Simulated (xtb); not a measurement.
# doublet C3H6SSi+: levels of theory compared

Aim: a comparison of 3 runs (GFN2-xTB, GFN0-xTB, GFN1-xTB) of doublet C3H6SSi+. 

Program for the calculation: xtb 6.7.1.

10 further runs of the same task are left out: 10 set aside as unsound or not needed.

## 1. The system as given

C3H6SSi+ has 11 atoms, charge +1, and is taken as a doublet. As SMILES of the parent species, `[SiH3]C#CCS`. Geometry: relaxed at GFN2-xTB. This is one conformer, not always the lowest. That shape belongs to the parent species and isn't relaxed for this state.

Bond lengths: Si1–C2 1.847 Å, C2–C3 1.206 Å, C3–C4 1.439 Å, C4–S5 1.847 Å, Si1–H6 1.464 Å, Si1–H7 1.464 Å, Si1–H8 1.465 Å, C4–H9 1.092 Å, C4–H10 1.091 Å, S5–H11 1.332 Å. Some angles: Si1–C2–C3 178.2°, C2–C3–C4 177.0°, C3–C4–S5 111.5°, C2–Si1–H6 108.1°, C2–Si1–H7 107.9°, C2–Si1–H8 107.8°, C3–C4–H9 111.4°, C3–C4–H10 111.1°, S5–C4–H9 107.9°, S5–C4–H10 104.9°.

## 2. Energy and gradient at GFN2-xTB (run 1)

struc.tmol

```
$coord
     -4.387698396985     -0.840795844630      1.576976451000  si
     -1.069244835836     -0.119600766428      0.772557834270  c
      1.106831488455      0.376320060458      0.314034687390  c
      3.674969291821      0.947036247356     -0.372465019164  c
      4.012606658508      1.370467180101     -3.819646723922  s
     -5.421170717281      1.312244718201      2.973786413279  h
     -5.765951248719     -1.250205009530     -0.787656746005  h
     -4.401417808650     -3.130558092578      3.132863558450  h
      4.962005063520     -0.556165295739      0.212083962967  h
      4.280796590115      2.741180024598      0.444104536548  h
      3.008273915053     -0.849904324550     -4.446657852073  h
$end
```

Run with:

```console
$ xtb -c 1 -u 1 --grad --gfn 2 --json -- struc.tmol > struc.out
```

The program printed:

```text
* xtb version 6.7.1
[...]
          :  # basis functions                  38          :
[...]
          :  # electrons                        27          :
[...]
          :  Hamiltonian                  GFN2-xTB          :
[...]
          :  net charge                          1          :
          :  unpaired electrons                  1          :
[...]
   *** convergence criteria satisfied after 20 iterations ***
[...]
         ::                     SUMMARY                     ::
         :::::::::::::::::::::::::::::::::::::::::::::::::::::
         :: total energy             -13.900527077978 Eh    ::
         :: gradient norm              0.025629532179 Eh/a0 ::
         :: HOMO-LUMO gap              4.402060562483 eV    ::
         ::.................................................::
         :: SCC energy               -14.126092196091 Eh    ::
         :: -> isotropic ES            0.098941234065 Eh    ::
         :: -> anisotropic ES         -0.010347797472 Eh    ::
         :: -> anisotropic XC          0.012205471684 Eh    ::
         :: -> dispersion             -0.005888409790 Eh    ::
         :: repulsion energy           0.225565118112 Eh    ::
         :: add. restraining           0.000000000000 Eh    ::
         :: total charge               1.000000000009 e     ::
         :::::::::::::::::::::::::::::::::::::::::::::::::::::
[...]
        14        1.1252           -0.5754713             -15.6594 (HOMO)
        15                         -0.4136985             -11.2573 (LUMO)
[...]
     #   Z          covCN         q      C6AA      α(0)
     1  14 si       3.636     0.487    97.962    18.984
     2   6 c        1.862    -0.098    33.859     9.399
     3   6 c        2.011     0.012    30.721     8.951
     4   6 c        3.795    -0.032    21.158     6.550
     5  16 s        1.939     0.147   135.183    19.569
     6   1 h        0.918     0.012     2.865     2.647
     7   1 h        0.918    -0.007     3.181     2.790
     8   1 h        0.918     0.003     3.010     2.713
     9   1 h        0.924     0.146     1.418     1.862
    10   1 h        0.925     0.138     1.478     1.901
    11   1 h        0.923     0.193     1.136     1.667
[...]
     #   Z sym  total        # sym  WBO       # sym  WBO       # sym  WBO
 ---------------------------------------------------------------------------
     1  14 si   3.460 --     2 c    0.929     7 h    0.831     8 h    0.814
                             6 h    0.805
     2   6 c    3.891 --     3 c    2.691     1 si   0.929     5 s    0.105
     3   6 c    3.936 --     2 c    2.691     4 c    1.088
     4   6 c    3.955 --     3 c    1.088     5 s    0.994    10 h    0.926
                             9 h    0.900
     5  16 s    2.160 --     4 c    0.994    11 h    0.953     2 c    0.105
     6   1 h    0.899 --     1 si   0.805
     7   1 h    0.919 --     1 si   0.831
     8   1 h    0.901 --     1 si   0.814
     9   1 h    0.962 --     4 c    0.900
    10   1 h    0.977 --     4 c    0.926
    11   1 h    0.963 --     5 s    0.953
[...]
molecular dipole:
                 x           y           z       tot (Debye)
 q only:        0.310      -0.075      -0.570
   full:        0.272      -0.175      -0.520       1.556
molecular quadrupole (traceless):
[...]
          | TOTAL ENERGY              -13.900527077978 Eh   |
          | GRADIENT NORM               0.025629532179 Eh/α |
          | HOMO-LUMO GAP               4.402060562483 eV   |
           -------------------------------------------------
[...]
```

Standard error:

```text
normal termination of xtb
```

It took 0.046 s on 1 thread of Intel Xeon Platinum 8559C (Emerald Rapids), shared host.

## 3. Energy and gradient at GFN0-xTB (run 2)

mol.coord

```
$coord
     -4.387698396985     -0.840795844630      1.576976451000  si
     -1.069244835836     -0.119600766428      0.772557834270  c
      1.106831488455      0.376320060458      0.314034687390  c
      3.674969291821      0.947036247356     -0.372465019164  c
      4.012606658508      1.370467180101     -3.819646723922  s
     -5.421170717281      1.312244718201      2.973786413279  h
     -5.765951248719     -1.250205009530     -0.787656746005  h
     -4.401417808650     -3.130558092578      3.132863558450  h
      4.962005063520     -0.556165295739      0.212083962967  h
      4.280796590115      2.741180024598      0.444104536548  h
      3.008273915053     -0.849904324550     -4.446657852073  h
$end
```

Run with:

```console
$ xtb --chrg 1 --uhf 1 --grad --gfn 0 -- mol.coord > run.log
```

The program printed, cut to the lines that bear on the results:

```text
* xtb version 6.7.1
[...]
          :  # basis functions                  44          :
[...]
          :  # electrons                        27          :
[...]
 Zeroth order Hamiltonian       ...        0 min,  0.000 sec ( 11.016%)
[...]
         ::                     SUMMARY                     ::
         :::::::::::::::::::::::::::::::::::::::::::::::::::::
         :: total energy             -12.977342557450 Eh    ::
         :: gradient norm              0.032619053216 Eh/a0 ::
         :: HOMO-LUMO gap              3.657847542351 eV    ::
         ::.................................................::
         :: H0 energy                -14.511343689249 Eh    ::
         :: repulsion energy           0.229126181779 Eh    ::
         :: electrostat energy         1.307455288930 Eh    ::
         :: -> Gsolv                   0.000000000000 Eh    ::
         ::    -> Gsasa                0.000000000000 Eh    ::
         ::    -> Gshift               0.000000000000 Eh    ::
         :: dispersion energy         -0.002580338911 Eh    ::
         :: short-range corr.          0.000000000000 Eh    ::
         :: add. restraining           0.000000000000 Eh    ::
         :: total charge               1.000000000000 e     ::
         :::::::::::::::::::::::::::::::::::::::::::::::::::::
[...]
        14        1.0000           -0.4027900             -10.9605 (HOMO)
        15                         -0.2683666              -7.3026 (LUMO)
[...]
          | TOTAL ENERGY              -12.977342557450 Eh   |
          | GRADIENT NORM               0.032619053216 Eh/α |
          | HOMO-LUMO GAP               3.657847542351 eV   |
           -------------------------------------------------
[...]
```

Standard error:

```text
normal termination of xtb
```

Wall time 0.047 s (1 thread of Intel Xeon Platinum 8559C (Emerald Rapids), shared host).

## 4. Energy and gradient at GFN1-xTB (run 3)

xcontrol

```
$chrg 1
$spin 1
$end
```

in.coord

```
$coord angs
    -2.3218700    -0.4449300     0.8345000  Si
    -0.5658200    -0.0632900     0.4088200  C
     0.5857100     0.1991400     0.1661800  C
     1.9447100     0.5011500    -0.1971000  C
     2.1233800     0.7252200    -2.0212700  S
    -2.8687600     0.6944100     1.5736600  H
    -3.0512100    -0.6615800    -0.4168100  H
    -2.3291300    -1.6566200     1.6578400  H
     2.6257800    -0.2943100     0.1122300  H
     2.2653000     1.4505700     0.2350100  H
     1.5919100    -0.4497500    -2.3530700  H
$end
```

Run with:

```console
$ xtb in.coord --grad --json --gfn 1 -I xcontrol > out.txt 2> xtb.err
```

The program printed:

```text
* xtb version 6.7.1
[...]
          :  # basis functions                  44          :
[...]
          :  # electrons                        27          :
[...]
          :  Hamiltonian                  GFN1-xTB          :
[...]
          :  net charge                          1          :
          :  unpaired electrons                  1          :
[...]
   *** convergence criteria satisfied after 19 iterations ***
[...]
         ::                     SUMMARY                     ::
         :::::::::::::::::::::::::::::::::::::::::::::::::::::
         :: total energy             -14.545052053820 Eh    ::
         :: gradient norm              0.063946428615 Eh/a0 ::
         :: HOMO-LUMO gap              4.689284690574 eV    ::
         ::.................................................::
         :: SCC energy               -14.759818667810 Eh    ::
         :: -> electrostatic           0.098128391167 Eh    ::
         :: repulsion energy           0.218750091739 Eh    ::
         :: dispersion energy         -0.003983477749 Eh    ::
         :: halogen bond corr.         0.000000000000 Eh    ::
         :: add. restraining           0.000000000000 Eh    ::
         :: total charge               1.000000000000 e     ::
         :::::::::::::::::::::::::::::::::::::::::::::::::::::
[...]
        14        1.1667           -0.6266758             -17.0527 (HOMO)
        15                         -0.4543478             -12.3634 (LUMO)
[...]
     #   Z sym  total        # sym  WBO       # sym  WBO       # sym  WBO
 ---------------------------------------------------------------------------
     1  14 Si   3.720 --     2 C    1.062     7 H    0.828     8 H    0.823
                             6 H    0.814     3 C    0.160
     2   6 C    3.854 --     3 C    2.552     1 Si   1.062
     3   6 C    3.912 --     2 C    2.552     4 C    1.089     1 Si   0.160
     4   6 C    3.952 --     3 C    1.089     5 S    0.971    10 H    0.935
                             9 H    0.912
     5  16 S    2.105 --     4 C    0.971    11 H    0.947
     6   1 H    0.893 --     1 Si   0.814
     7   1 H    0.893 --     1 Si   0.828
     8   1 H    0.886 --     1 Si   0.823
     9   1 H    0.974 --     4 C    0.912
    10   1 H    0.988 --     4 C    0.935
    11   1 H    0.961 --     5 S    0.947
[...]
          | TOTAL ENERGY              -14.545052053820 Eh   |
          | GRADIENT NORM               0.063946428615 Eh/α |
          | HOMO-LUMO GAP               4.689284690574 eV   |
           -------------------------------------------------
[...]
```

Standard error:

```text
normal termination of xtb
```

It took 0.043 s on 1 thread of Intel Xeon Platinum 8559C (Emerald Rapids), shared host.

## 5. All runs side by side

| run | level | energy (Eh) | HOMO energy (eV) | LUMO energy (eV) | dispersion energy (kJ/mol) | wall time |
| --- | --- | --- | --- | --- | --- | --- |
| 1 | GFN2-xTB | -13.900527 | -15.66 | -11.26 | -15.46 | 0.046 s |
| 2 | GFN0-xTB | -12.977343 | -10.96 | -7.30 | -6.77 | 0.047 s |
| 3 | GFN1-xTB | -14.545052 | -17.05 | -12.36 | -10.46 | 0.043 s |

## 6. What came out

| quantity | value |
| --- | --- |
| run 3: total energy | -14.54505 Eh |
| run 3: HOMO energy (partly filled) | -17.05 eV |
| run 3: LUMO energy | -12.36 eV |
| run 3: dispersion energy | -10.46 kJ/mol |
| run 3: largest force on an atom | 2.145 eV/Å |

In words: Force-field and semi-empirical energies have zeros of their own, so their totals don't compare. All runs together took 0.14 s, the longest 0.047 s.
